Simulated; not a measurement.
# Al2B2As: a trial structure relaxed

Where does this trial cell of Al2B2As go when cell and atoms are let free?

Computed with an electronic-structure code (DFT PBE, scalar-relativistic, plane waves, PAW, unless a step's input says otherwise).

### 1 Starting point

It takes space group Cmmm (No. 65, orthorhombic). Conventional cell: a = 3.712 Å, b = 12.620 Å, c = 3.248 Å, α = 90.00°, β = 90.00°, γ = 90.00°. Al (site symmetry m2m) has 6 B at 2.62 Å and 4 As at 2.99 Å as nearest neighbours. Around B (site symmetry m2m) lie 2 B at 2.20 Å and 1 As at 2.57 Å and 6 Al at 2.62 Å. As (site symmetry mmm) is surrounded by 2 B at 2.57 Å and 8 Al at 2.99 Å.

Structure file:

```xyz
5
Lattice="1.8558 -6.3100 0.0000 1.8558 6.3100 0.0000 0.0000 0.0000 3.2484" Properties=species:S:1:pos:R:3 pbc="T T T"
Al    1.8558    1.6833    0.0000
Al    1.8558   -1.6833    0.0000
B     1.8558    3.7434    1.6242
B     1.8558   -3.7434    1.6242
As    0.0000    0.0000    1.6242
```

Recipe of the guess: species swapped into a database cell of Nd2CdCu2 (Cmmm, No. 65), with Al on the Nd sites, As on the Cd sites and B on the Cu sites. The dimensions are guesses.

### 2 A first look at the guess

input.yaml reads:

```yaml
crystal:
  lattice:
    - [1.85578447, -6.30996059, 0.0]
    - [1.85578447, 6.30996059, 0.0]
    - [0.0, 0.0, 3.24844151]
  atoms:
    - { symbol: Al, position: [0.36661808, 0.63338192, 0.0] }
    - { symbol: Al, position: [0.63338192, 0.36661808, 0.0] }
    - { symbol: B, position: [0.2033776, 0.7966224, 0.5] }
    - { symbol: B, position: [0.7966224, 0.2033776, 0.5] }
    - { symbol: As, position: [0.0, 0.0, 0.5] }
basis:
  ecutwfc: 420
kpoints:
  mp_grid: { grid: [6, 6, 6] }
hamiltonian:
  xc: pbe
scf:
  occupations: { method: gaussian, width: 0.1 }
  lower_state_search: "off"
output:
  forces: true
  stress: true
  eigenvalues: true
```

Started as:

```console
$ dft run input.yaml --threads 1 --pin off --max-ram 2560MiB --backend cpu --events-out ev --progress --plain --runs-dir out
```

The program printed, cut to the lines that bear on the results:

```text
Warning: RAYON_NUM_THREADS=1 ignored (pool sized by the plan → 1); use --threads N
[...]
Pseudopotentials: kind: paw
Pseudopotential: Al, paw, valence charge 3, recommended cutoff 420 eV (normal), Al.paw
Pseudopotential: B, paw, valence charge 3, recommended cutoff 420 eV (normal), B.paw
Pseudopotential: As, paw, valence charge 15, recommended cutoff 420 eV (normal), As.paw
Functional definition: PBE
[...]
Crystal: 5 atoms, lattice volume = 76.078 Å³
Basis set: ecut = 420 eV, 1509 PW (Γ), exchange–correlation on 90×90×48 points (8 copies of the dense FFT grid, shifted against one another)
Bands: 19, of which v1, the nominal top of the filled ones, is band 14 counted from 1 (13 counted from 0)
Symmetry: 8 space group operations
Space group: Cmmm (ITA 65), of the structure as read, at distance tolerance 4.2e-5 Å
k-points: 52 of 216
[...]
SCF iter   1: F=—  HF=-6239.192867 eV  |F-HF|=—  |Δ(HF+E_count)|=         —  Δρ=2.30e-3  dr2=5.23e-3  ethr=1.77e-3  ⟨swp⟩=5.4  Hψ=5066  notcnv=0
[...]
SCF iter   7: F=-6239.191996 eV  HF=-6239.191996 eV  |F-HF|=1.58e-8  |Δ(HF+E_count)|=   2.57e-7  Δρ=3.25e-6  dr2=5.39e-9  ethr=3.70e-10  ⟨swp⟩=6.2  Hψ=4054  notcnv=0
[...]
SCF converged after 7 iterations
Free energy (F): -6239.191996 eV
[...]
E sigma→0 (E₀):  -6239.186630 eV
Entropy (-TS):   -0.010732 eV (-2.146 meV/atom)
Fermi energy:    8.117659 eV
[...]
--- Forces (eV/Å), atoms counted from 1 ---
  atom   1  Al     0.00000000     0.91945162     0.00000000
  atom   2  Al     0.00000000    -0.91945162     0.00000000
  atom   3  B      0.00000000    -1.09014935     0.00000000
  atom   4  B      0.00000000     1.09014935     0.00000000
  atom   5  As     0.00000000     0.00000000     0.00000000
[...]
--- Stress (GPa, compression-positive) ---
      -28.344670       0.000000       0.000000
        0.000000     -17.649663       0.000000
        0.000000       0.000000      -5.644740
  P = ⅓ Tr σ = -17.2130 GPa (-172.130 kbar)
--- Band table (eV; the first three rows and the last of 52) ---
  k-point 0: bands = ["-27.8449", "-27.8328", "-27.8127", "-27.7679", "-27.7640", "-4.8594", "-1.7863", "-0.0397", "5.2632", "6.3621", "7.4726", "7.5133", "7.5596", "8.7411", "9.3263", "9.9204", "11.6770", "11.8191", "11.9650"]
[...]
```

Run time: 3.8 s. Hardware: 1 thread of Intel Xeon Platinum 8488C (Sapphire Rapids), shared host; peak memory 0.45 GiB.

The probe gives pressure -17.2 GPa, largest force 1.09 eV/Å, gap on this mesh none (metal). A guess like this is first relaxed loosely on the coarse mesh.

### 3 Coarse relaxation

input.yaml, as its differences from that of step 2:

```diff
@@ -24 +24,6 @@
   eigenvalues: true
+relax:
+  adjacent_minimum: "off"
+  f_tol: 0.04
+  max_steps: 70
+  cell: { stress_tol: 0.4 }
```

Started as:

```console
$ dft run input.yaml --threads 1 --pin off --max-ram 2560MiB --backend cpu --events-out ev --progress --plain --runs-dir out
```

The program printed:

```text
Warning: RAYON_NUM_THREADS=1 ignored (pool sized by the plan → 1); use --threads N
Engine: dft, x86_64-unknown-linux-gnu
[... 5 set-up lines as earlier in the session ...]
  parameter kappa = 0.804
  parameter beta = 0.06672455060314922
  exchange = pbe_x(kappa = kappa, mu = beta*pi^2/3)
  correlation = pbe_c(beta = beta)
Crystal: 5 atoms, lattice volume = 76.078 Å³
Basis set: ecut = 420 eV, 1509 PW (Γ), exchange–correlation on 90×90×48 points (8 copies of the dense FFT grid, shifted against one another)
Bands: 19, of which v1, the nominal top of the filled ones, is band 14 counted from 1 (13 counted from 0)
[... 2 set-up lines as earlier in the session ...]
k-points: 52 of 216
Non-local potential: Al, projectors of the file, l = 0: 2, l = 1: 2, l = 2: 1
Non-local potential: B, projectors of the file, l = 0: 2, l = 1: 2, l = 2: 1
Non-local potential: As, projectors of the file, l = 0: 2, l = 1: 2, l = 2: 3, l = 3: 1
PAW form: soft (Blöchl's): semilocal exchange-correlation on the pseudo side does not see the compensation charge
PAW one-centre angular grid: Al, 110 points (default); XC on 64 Gauss nodes
PAW one-centre angular grid: B, 110 points (default); XC on 64 Gauss nodes
PAW one-centre angular grid: As, 590 points (default); XC on 64 Gauss nodes
Initial density: superposition of atomic densities (neutral atoms: chi_scale 0, normalization atom), corrected by the library's trained network
Initial wavefunctions: pseudopotential atomic-orbital guess
Functional: x = pbe(κ = 0.804, μ = 0.2195149727645171), c = pbe(β = 0.06672455060314922)
SCF iter   1: F=—  HF=-6239.192867 eV  |F-HF|=—  |Δ(HF+E_count)|=         —  Δρ=2.30e-3  dr2=5.23e-3  ethr=1.77e-3  ⟨swp⟩=5.4  Hψ=5066  notcnv=0
preconditioner: auto → Kerker (q_TF=auto, 2.296 Å⁻¹)  [metal: Δε(μ)=0.032 eV  Ē_g=7.693 eV  σ=0.100 eV  W_gap=0.18  n_scr=18 (ndim 8)  ℏωp=17.6 eV  f_vac=0.000  D(μ)=2.08/eV (n_scr^D=14)]
SCF iter   2: F=—  HF=-6239.192381 eV  |F-HF|=—  |Δ(HF+E_count)|=   4.86e-4  Δρ=1.38e-3  dr2=2.19e-3  ethr=1.94e-5  ⟨swp⟩=1.0  Hψ=1405  notcnv=0
SCF iter   3: F=—  HF=-6239.192119 eV  |F-HF|=—  |Δ(HF+E_count)|=   2.62e-4  Δρ=2.63e-4  dr2=7.85e-5  ethr=8.10e-6  ⟨swp⟩=2.0  Hψ=1615  notcnv=0
SCF iter   4: F=—  HF=-6239.191996 eV  |F-HF|=—  |Δ(HF+E_count)|=   1.23e-4  Δρ=1.61e-4  dr2=2.20e-5  ethr=2.91e-7  ⟨swp⟩=2.0  Hψ=1598  notcnv=0
SCF iter   5: F=—  HF=-6239.192001 eV  |F-HF|=—  |Δ(HF+E_count)|=   4.56e-6  Δρ=5.52e-5  dr2=2.55e-6  ethr=8.14e-8  ⟨swp⟩=2.0  Hψ=1623  notcnv=0
SCF iter   6: F=—  HF=-6239.191996 eV  |F-HF|=—  |Δ(HF+E_count)|=   4.27e-6  Δρ=1.74e-5  dr2=1.98e-7  ethr=9.45e-9  ⟨swp⟩=2.0  Hψ=1595  notcnv=0
SCF iter   7: F=-6239.191996 eV  HF=-6239.191996 eV  |F-HF|=1.57e-8  |Δ(HF+E_count)|=   2.57e-7  Δρ=3.25e-6  dr2=5.39e-9  ethr=3.70e-10  ⟨swp⟩=6.2  Hψ=4054  notcnv=0
SCF 1 converged in 7 iterations: F = -6239.191996 eV  dr2 = 5.39e-9
relax step   1: F+E_penalty+E_count = -6239.19199615 eV  Δ(F+E_penalty+E_count) = +0.000e0 eV  max|allowed force component| = 1.090e0 eV/Å  Δτ_max = 0.0000 Å  P = -17.213 GPa  Ω = 76.078 Å³  (7 SCF iters, dr2 threshold 1.00e-7 eV, accepted)
Crystal: 5 atoms, lattice volume = 69.930 Å³
Basis set: ecut = 420 eV, 1339 PW (Γ), exchange–correlation on 90×90×48 points (8 copies of the dense FFT grid, shifted against one another)
Initial density: handed on by an earlier stage of this run
Initial wavefunctions: those handed on with the density
iter 1 solved again at ethr=1.44e-3 eV; its pass at ethr=3.10e-3 eV (dr2=3.89e-1 eV) is discarded
SCF iter   1: F=—  HF=-6240.281738 eV  |F-HF|=—  |Δ(HF+E_count)|=         —  Δρ=1.18e-2  dr2=3.91e-1  ethr=1.44e-3  ⟨swp⟩=1.0  Hψ=6124  notcnv=0
preconditioner: auto → Kerker (q_TF=auto, 2.328 Å⁻¹)  [metal: Δε(μ)=0.036 eV  Ē_g=8.249 eV  σ=0.100 eV  W_gap=0.20  n_scr=14 (ndim 8)  ℏωp=18.3 eV  f_vac=0.000  D(μ)=1.81/eV (n_scr^D=10)]
SCF iter   2: F=—  HF=-6240.221623 eV  |F-HF|=—  |Δ(HF+E_count)|=   6.01e-2  Δρ=4.98e-3  dr2=7.00e-2  ethr=1.44e-3  ⟨swp⟩=2.0  Hψ=1204  notcnv=0
SCF iter   3: F=—  HF=-6240.208062 eV  |F-HF|=—  |Δ(HF+E_count)|=   1.36e-2  Δρ=1.26e-3  dr2=1.84e-3  ethr=2.59e-4  ⟨swp⟩=1.9  Hψ=1357  notcnv=0  defer=2
SCF iter   4: F=—  HF=-6240.207446 eV  |F-HF|=—  |Δ(HF+E_count)|=   6.16e-4  Δρ=6.06e-4  dr2=2.93e-4  ethr=6.82e-6  ⟨swp⟩=2.1  Hψ=1654  notcnv=0  defer=2
SCF iter   5: F=—  HF=-6240.207295 eV  |F-HF|=—  |Δ(HF+E_count)|=   1.52e-4  Δρ=1.41e-4  dr2=1.27e-5  ethr=1.08e-6  ⟨swp⟩=2.0  Hψ=1630  notcnv=0  defer=2
SCF iter   6: F=-6240.207292 eV  HF=-6240.207292 eV  |F-HF|=4.23e-7  |Δ(HF+E_count)|=   2.41e-6  Δρ=2.42e-5  dr2=4.49e-7  ethr=1.85e-9  ⟨swp⟩=5.8  Hψ=5423  notcnv=0
SCF 2 converged in 6 iterations: F = -6240.207292 eV  dr2 = 4.49e-7
relax step   2: F+E_penalty+E_count = -6240.20729180 eV  Δ(F+E_penalty+E_count) = -1.015e0 eV  max|allowed force component| = 1.210e0 eV/Å  Δτ_max = 0.0532 Å  P = -13.864 GPa  Ω = 69.930 Å³  energy of the carried Pulay correction = +3.311e-3 eV  (6 SCF iters, dr2 threshold 5.00e-7 eV, accepted)
Crystal: 5 atoms, lattice volume = 65.178 Å³
Basis set: ecut = 420 eV, 1283 PW (Γ), exchange–correlation on 90×90×48 points (8 copies of the dense FFT grid, shifted against one another)
iter 1 solved again at ethr=1.04e-3 eV; its pass at ethr=3.10e-3 eV (dr2=2.82e-1 eV) is discarded
SCF iter   1: F=—  HF=-6241.089499 eV  |F-HF|=—  |Δ(HF+E_count)|=         —  Δρ=1.23e-2  dr2=2.84e-1  ethr=1.04e-3  ⟨swp⟩=1.0  Hψ=6232  notcnv=0
preconditioner: auto → Kerker (q_TF=auto, 2.356 Å⁻¹)  [metal: Δε(μ)=0.006 eV  Ē_g=8.773 eV  σ=0.100 eV  W_gap=0.03  n_scr=14 (ndim 8)  ℏωp=19.0 eV  f_vac=0.000  D(μ)=1.90/eV (n_scr^D=14)]
SCF iter   2: F=—  HF=-6241.037259 eV  |F-HF|=—  |Δ(HF+E_count)|=   5.22e-2  Δρ=6.06e-3  dr2=6.12e-2  ethr=1.04e-3  ⟨swp⟩=2.0  Hψ=1201  notcnv=0
SCF iter   3: F=—  HF=-6241.021830 eV  |F-HF|=—  |Δ(HF+E_count)|=   1.54e-2  Δρ=1.18e-3  dr2=1.33e-3  ethr=2.26e-4  ⟨swp⟩=2.3  Hψ=1770  notcnv=0  defer=6
SCF iter   4: F=—  HF=-6241.021109 eV  |F-HF|=—  |Δ(HF+E_count)|=   7.21e-4  Δρ=5.31e-4  dr2=2.19e-4  ethr=4.93e-6  ⟨swp⟩=2.2  Hψ=1763  notcnv=0  defer=7
SCF iter   5: F=—  HF=-6241.020993 eV  |F-HF|=—  |Δ(HF+E_count)|=   1.16e-4  Δρ=1.48e-4  dr2=1.31e-5  ethr=8.11e-7  ⟨swp⟩=2.0  Hψ=1613  notcnv=0  defer=7
SCF iter   6: F=-6241.020989 eV  HF=-6241.020990 eV  |F-HF|=4.14e-7  |Δ(HF+E_count)|=   3.10e-6  Δρ=2.25e-5  dr2=4.03e-7  ethr=1.85e-9  ⟨swp⟩=6.0  Hψ=5637  notcnv=0
SCF 3 converged in 6 iterations: F = -6241.020989 eV  dr2 = 4.03e-7
relax step   3: F+E_penalty+E_count = -6241.02098944 eV  Δ(F+E_penalty+E_count) = -8.137e-1 eV  max|allowed force component| = 9.080e-1 eV/Å  Δτ_max = 0.0768 Å  P = -8.175 GPa  Ω = 65.178 Å³  energy of the carried Pulay correction = +6.069e-3 eV  (6 SCF iters, dr2 threshold 5.00e-7 eV, accepted)
[... from here on, the SCF cycles and remarks between the steps are left out ...]
relax step   4: F+E_penalty+E_count = -6241.54794033 eV  Δ(F+E_penalty+E_count) = -5.270e-1 eV  max|allowed force component| = 6.498e-1 eV/Å  Δτ_max = 0.0653 Å  P = -1.779 GPa  Ω = 62.105 Å³  energy of the carried Pulay correction = +7.954e-3 eV  (6 SCF iters, dr2 threshold 5.00e-7 eV, accepted)
relax step   5: F+E_penalty+E_count = -6241.63062092 eV  Δ(F+E_penalty+E_count) = -8.268e-2 eV  max|allowed force component| = 1.788e-1 eV/Å  Δτ_max = 0.0786 Å  P = +5.048 GPa  Ω = 60.795 Å³  energy of the carried Pulay correction = +8.783e-3 eV  (6 SCF iters, dr2 threshold 5.00e-7 eV, accepted)
relax step   6: F+E_penalty+E_count = -6241.70586290 eV  Δ(F+E_penalty+E_count) = -7.524e-2 eV  max|allowed force component| = 1.735e-1 eV/Å  Δτ_max = 0.0082 Å  P = +0.944 GPa  Ω = 62.328 Å³  energy of the carried Pulay correction = +7.814e-3 eV  (7 SCF iters, dr2 threshold 5.00e-7 eV, accepted)
relax step   7: F+E_penalty+E_count = -6241.73279238 eV  Δ(F+E_penalty+E_count) = -2.693e-2 eV  max|allowed force component| = 2.127e-1 eV/Å  Δτ_max = 0.0262 Å  P = +0.001 GPa  Ω = 62.846 Å³  energy of the carried Pulay correction = +7.492e-3 eV  (6 SCF iters, dr2 threshold 5.00e-7 eV, accepted)
relax step   8: F+E_penalty+E_count = -6241.74996361 eV  Δ(F+E_penalty+E_count) = -1.717e-2 eV  max|allowed force component| = 1.385e-1 eV/Å  Δτ_max = 0.0299 Å  P = -0.155 GPa  Ω = 63.382 Å³  energy of the carried Pulay correction = +7.160e-3 eV  (6 SCF iters, dr2 threshold 5.00e-7 eV, accepted)
relax step   9: F+E_penalty+E_count = -6241.75101026 eV  Δ(F+E_penalty+E_count) = -1.047e-3 eV  max|allowed force component| = 2.068e-1 eV/Å  Δτ_max = 0.0645 Å  P = +0.115 GPa  Ω = 64.925 Å³  energy of the carried Pulay correction = +6.221e-3 eV  (7 SCF iters, dr2 threshold 5.00e-7 eV, accepted)
relax step  10: F+E_penalty+E_count = -6241.76756448 eV  Δ(F+E_penalty+E_count) = -1.655e-2 eV  max|allowed force component| = 7.471e-2 eV/Å  Δτ_max = 0.0404 Å  P = -0.510 GPa  Ω = 64.337 Å³  energy of the carried Pulay correction = +6.577e-3 eV  (6 SCF iters, dr2 threshold 5.00e-7 eV, accepted)
relax step  11: F+E_penalty+E_count = -6241.77391026 eV  Δ(F+E_penalty+E_count) = -6.346e-3 eV  max|allowed force component| = 5.367e-2 eV/Å  Δτ_max = 0.0128 Å  P = -0.182 GPa  Ω = 64.485 Å³  energy of the carried Pulay correction = +6.486e-3 eV  (6 SCF iters, dr2 threshold 5.00e-7 eV, accepted)
relax step  12: F+E_penalty+E_count = -6241.77560613 eV  Δ(F+E_penalty+E_count) = -1.696e-3 eV  max|allowed force component| = 1.449e-2 eV/Å  Δτ_max = 0.0125 Å  P = -0.085 GPa  Ω = 64.214 Å³  energy of the carried Pulay correction = +6.651e-3 eV  (6 SCF iters, dr2 threshold 5.00e-7 eV, accepted)
relax step  13: F+E_penalty+E_count = -6241.77370797 eV  Δ(F+E_penalty+E_count) = +1.898e-3 eV  max|allowed force component| = 1.393e-2 eV/Å  Δτ_max = 0.0000 Å  P = -0.121 GPa  Ω = 64.214 Å³  stress off target by 4.31e-1 GPa  SCF on the basis re-selected at this cell (its energy is not comparable with the rows above)  (5 SCF iters)
relax step  14: F+E_penalty+E_count = -6241.77417627 eV  Δ(F+E_penalty+E_count) = -4.683e-4 eV  max|allowed force component| = 1.045e-2 eV/Å  Δτ_max = 0.0053 Å  P = +0.120 GPa  Ω = 64.042 Å³  energy of the carried Pulay correction = +1.285e-4 eV  (5 SCF iters, dr2 threshold 4.64e-7 eV, accepted)
iter 1 solved again at ethr=7.79e-9 eV; its pass at ethr=3.10e-3 eV (dr2=2.10e-6 eV) is discarded
SCF iter   1: F=—  HF=-6241.774062 eV  |F-HF|=—  |Δ(HF+E_count)|=         —  Δρ=9.94e-6  dr2=8.65e-8  ethr=7.79e-9  ⟨swp⟩=3.5  Hψ=7690  notcnv=0
preconditioner: auto → Kerker (q_TF=auto, 2.363 Å⁻¹)  [metal: Δε(μ)=0.066 eV  Ē_g=9.108 eV  σ=0.100 eV  W_gap=0.33  n_scr=14 (ndim 8)  ℏωp=19.1 eV  f_vac=0.000  D(μ)=1.04/eV (n_scr^D=2)]
SCF iter   2: F=—  HF=-6241.774043 eV  |F-HF|=—  |Δ(HF+E_count)|=   1.89e-5  Δρ=6.06e-6  dr2=4.31e-8  ethr=3.20e-10  ⟨swp⟩=2.0  Hψ=1340  notcnv=0
SCF iter   3: F=-6241.774043 eV  HF=-6241.774043 eV  |F-HF|=2.34e-9  |Δ(HF+E_count)|=   3.99e-9  Δρ=1.13e-6  dr2=2.28e-9  ethr=1.19e-11  ⟨swp⟩=3.8  Hψ=4412  notcnv=0
SCF 15 converged in 3 iterations: F = -6241.774043 eV  dr2 = 2.28e-9
relax step  15: F+E_penalty+E_count = -6241.77404349 eV  Δ(F+E_penalty+E_count) = +1.328e-4 eV  max|allowed force component| = 1.045e-2 eV/Å  Δτ_max = 0.0000 Å  P = +0.118 GPa  Ω = 64.042 Å³  stress off target by 2.59e-1 GPa  SCF on the basis re-selected at this cell (its energy is not comparable with the rows above)  (3 SCF iters)
basis re-selected at this cell: Δ(F+E_penalty+E_count) = +1.328e-4 eV, ΔP = -0.002 GPa vs the last step (what re-selecting the basis moved, of the pressure what is left beyond the Pulay correction that the steps carried, after the strain that the cell walked since its last selection, with what the two solves' SCF thresholds leave and, on support functions, any second-order correction that the steps lacked; it is no measure of the basis error at this ecutwfc). This SCF's stress stands 2.59e-1 GPa from its target on what of the cell is left free (relax.cell.stress_tol is 4.00e-1 GPa) and its largest allowed force component is 1.04e-2 eV/Å (relax.f_tol is 4.00e-2 eV/Å): within both
SCF converged after 3 iterations
Free energy (F): -6241.774043 eV
Harris-Foulkes:  -6241.774043 eV  (|F-HF|=2.34e-9)
Internal energy: -6241.768847 eV  (E = F + TS)
E sigma→0 (E₀):  -6241.771445 eV
Entropy (-TS):   -0.005196 eV (-1.039 meV/atom)
Fermi energy:    10.201437 eV
--- Per-component energies (eV) ---
  E_band       = -182.833174
  E_kinetic    = 246.688592
  E_local      = -2148.562426  (includes V_loc(G=0)·N_el)
  E_nonlocal   = -627.294276
  E_hartree    = 1170.071962
  E_xc         = -223.866911
  E_vxc        = -214.714406  (∫ρ·V_xc dr)
  E_paw        = -2925.910630  (= ΣΔE_a)
  E_vpaw       = 220.903939  (= ΣTr[D̂ρ^β])
  E_aug_tail   = -0.000003  (compensation charges beyond the density's cutoff)
  E_ewald      = -1732.895155
  E_smearing   = -0.005196  (= −TS)
  E_closure    = -0.000000  (closes the sum)
  Σ components = -6241.774043   (vs F -6241.774043, Δ=0.00e0)
--- Forces (eV/Å), atoms counted from 1 ---
  atom   1  Al    -0.00000000     0.00304002     0.00000000
  atom   2  Al     0.00000000    -0.00304002    -0.00000000
  atom   3  B     -0.00000000     0.01044919     0.00000000
  atom   4  B      0.00000000    -0.01044919    -0.00000000
  atom   5  As    -0.00000000     0.00000000     0.00000000
  max |Σ_I F_I| component: 1.65e-29 eV/Å
--- Stress (GPa, compression-positive) ---
        0.073481       0.000000      -0.000000
        0.000000       0.259221      -0.000000
       -0.000000      -0.000000       0.021623
  P = ⅓ Tr σ = 0.1181 GPa (1.181 kbar)
--- Band table (eV; the first three rows and the last of 52) ---
  k-point 0: bands = ["-25.7296", "-25.7070", "-25.7035", "-25.6954", "-25.6876", "-3.9318", "-2.0138", "1.0488", "6.0357", "7.5309", "8.0560", "9.6203", "11.0968", "11.6071", "13.0335", "13.2250", "13.8753", "15.0354", "15.7269"]
  k-point 1: bands = ["-25.7253", "-25.7083", "-25.7050", "-25.6946", "-25.6875", "-3.5814", "-1.6992", "1.4285", "5.4220", "6.1788", "8.2326", "8.3148", "10.5508", "11.3075", "11.9141", "13.6956", "14.7267", "15.5167", "17.9898"]
  k-point 2: bands = ["-25.7175", "-25.7108", "-25.7081", "-25.6926", "-25.6872", "-2.6041", "-0.8520", "2.5023", "2.5945", "5.3141", "6.4923", "7.7993", "9.3346", "11.5811", "12.6981", "14.3167", "15.8146", "16.0703", "16.2810"]
  k-point 51: bands = ["-25.7140", "-25.7121", "-25.7096", "-25.6911", "-25.6871", "-1.1762", "-1.0529", "1.2727", "2.8816", "5.3235", "6.6590", "6.7154", "9.1045", "9.3529", "13.3838", "15.5064", "15.8710", "16.2729", "16.5542"]
--- Relaxed structure (13 steps of the walk, 13 accepted, 2 SCFs on fresh bases) ---
  F+E_penalty+E_count = -6241.77404349 eV   max|allowed force component| = 1.045e-2 eV/Å   (the final SCF, on the basis selected at the relaxed cell)
  cell:  # Å, volume = 64.0419 Å³
    - [1.531139273015623, -6.604963791532653, 0.0]
    - [1.531139273015623, 6.604963791532653, 0.0]
    - [0.0, 0.0, 3.1662772635681637]
  atoms:
    - { symbol: Al, position: [0.3578817179476619, 0.6421182820523381, 0.0] }
    - { symbol: Al, position: [0.6421182820523381, 0.3578817179476619, 0.0] }
    - { symbol: B, position: [0.23001123567322906, 0.7699887643267709, 0.5000000000000001] }
    - { symbol: B, position: [0.7699887643267709, 0.23001123567322906, 0.5000000000000001] }
    - { symbol: As, position: [-2.474264468233588e-19, 2.474264468233593e-19, 0.5000000000000001] }
```

Wall time 63 s (1 thread of Intel Xeon Platinum 8488C (Sapphire Rapids), shared host); peak memory 0.47 GiB.

Relaxation path:

```
step  E - E(step 1) (eV/cell)  largest force component (eV/Å)  pressure (GPa)  volume (Å³)
   1                   0.0000                          1.0901          -17.21        76.08
   2                  -1.0153                          1.2104          -13.86        69.93
   3                  -1.8290                          0.9080           -8.18        65.18
   4                  -2.3559                          0.6498           -1.78        62.11
   5                  -2.4386                          0.1788            5.05        60.80
   6                  -2.5139                          0.1735            0.94        62.33
   7                  -2.5408                          0.2127            0.00        62.85
   8                  -2.5580                          0.1385           -0.15        63.38
   9                  -2.5590                          0.2068            0.11        64.93
  10                  -2.5756                          0.0747           -0.51        64.34
  11                  -2.5819                          0.0537           -0.18        64.49
  12                  -2.5836                          0.0145           -0.08        64.21
  13                  -2.5817                          0.0139           -0.12        64.21
  14                  -2.5822                          0.0104            0.12        64.04
  15                  -2.5820                          0.0104            0.12        64.04
```

Step 1 is the start. Steps 13, 15 each repeat the geometry before them on a plane-wave basis chosen anew, so the energy can jump there without any move.

Lengths and angles in the start's conventional setting:

|  | before | after | change |
| --- | --- | --- | --- |
| a (Å) | 3.712 | 3.062 | -17.5 % |
| b (Å) | 12.620 | 13.210 | +4.7 % |
| c (Å) | 3.248 | 3.166 | -2.5 % |
| volume (Å³/atom) | 15.22 | 12.81 | -15.8 % |
| shortest distance (Å) | 2.197 | 1.620 | -26.3 % |
| space group (0.01 Å) | Cmmm | Cmmm | same |

Forces and stress were held to the start's 8 operations: a distortion of lower symmetry was not tested.

[end of part 1 of 2]
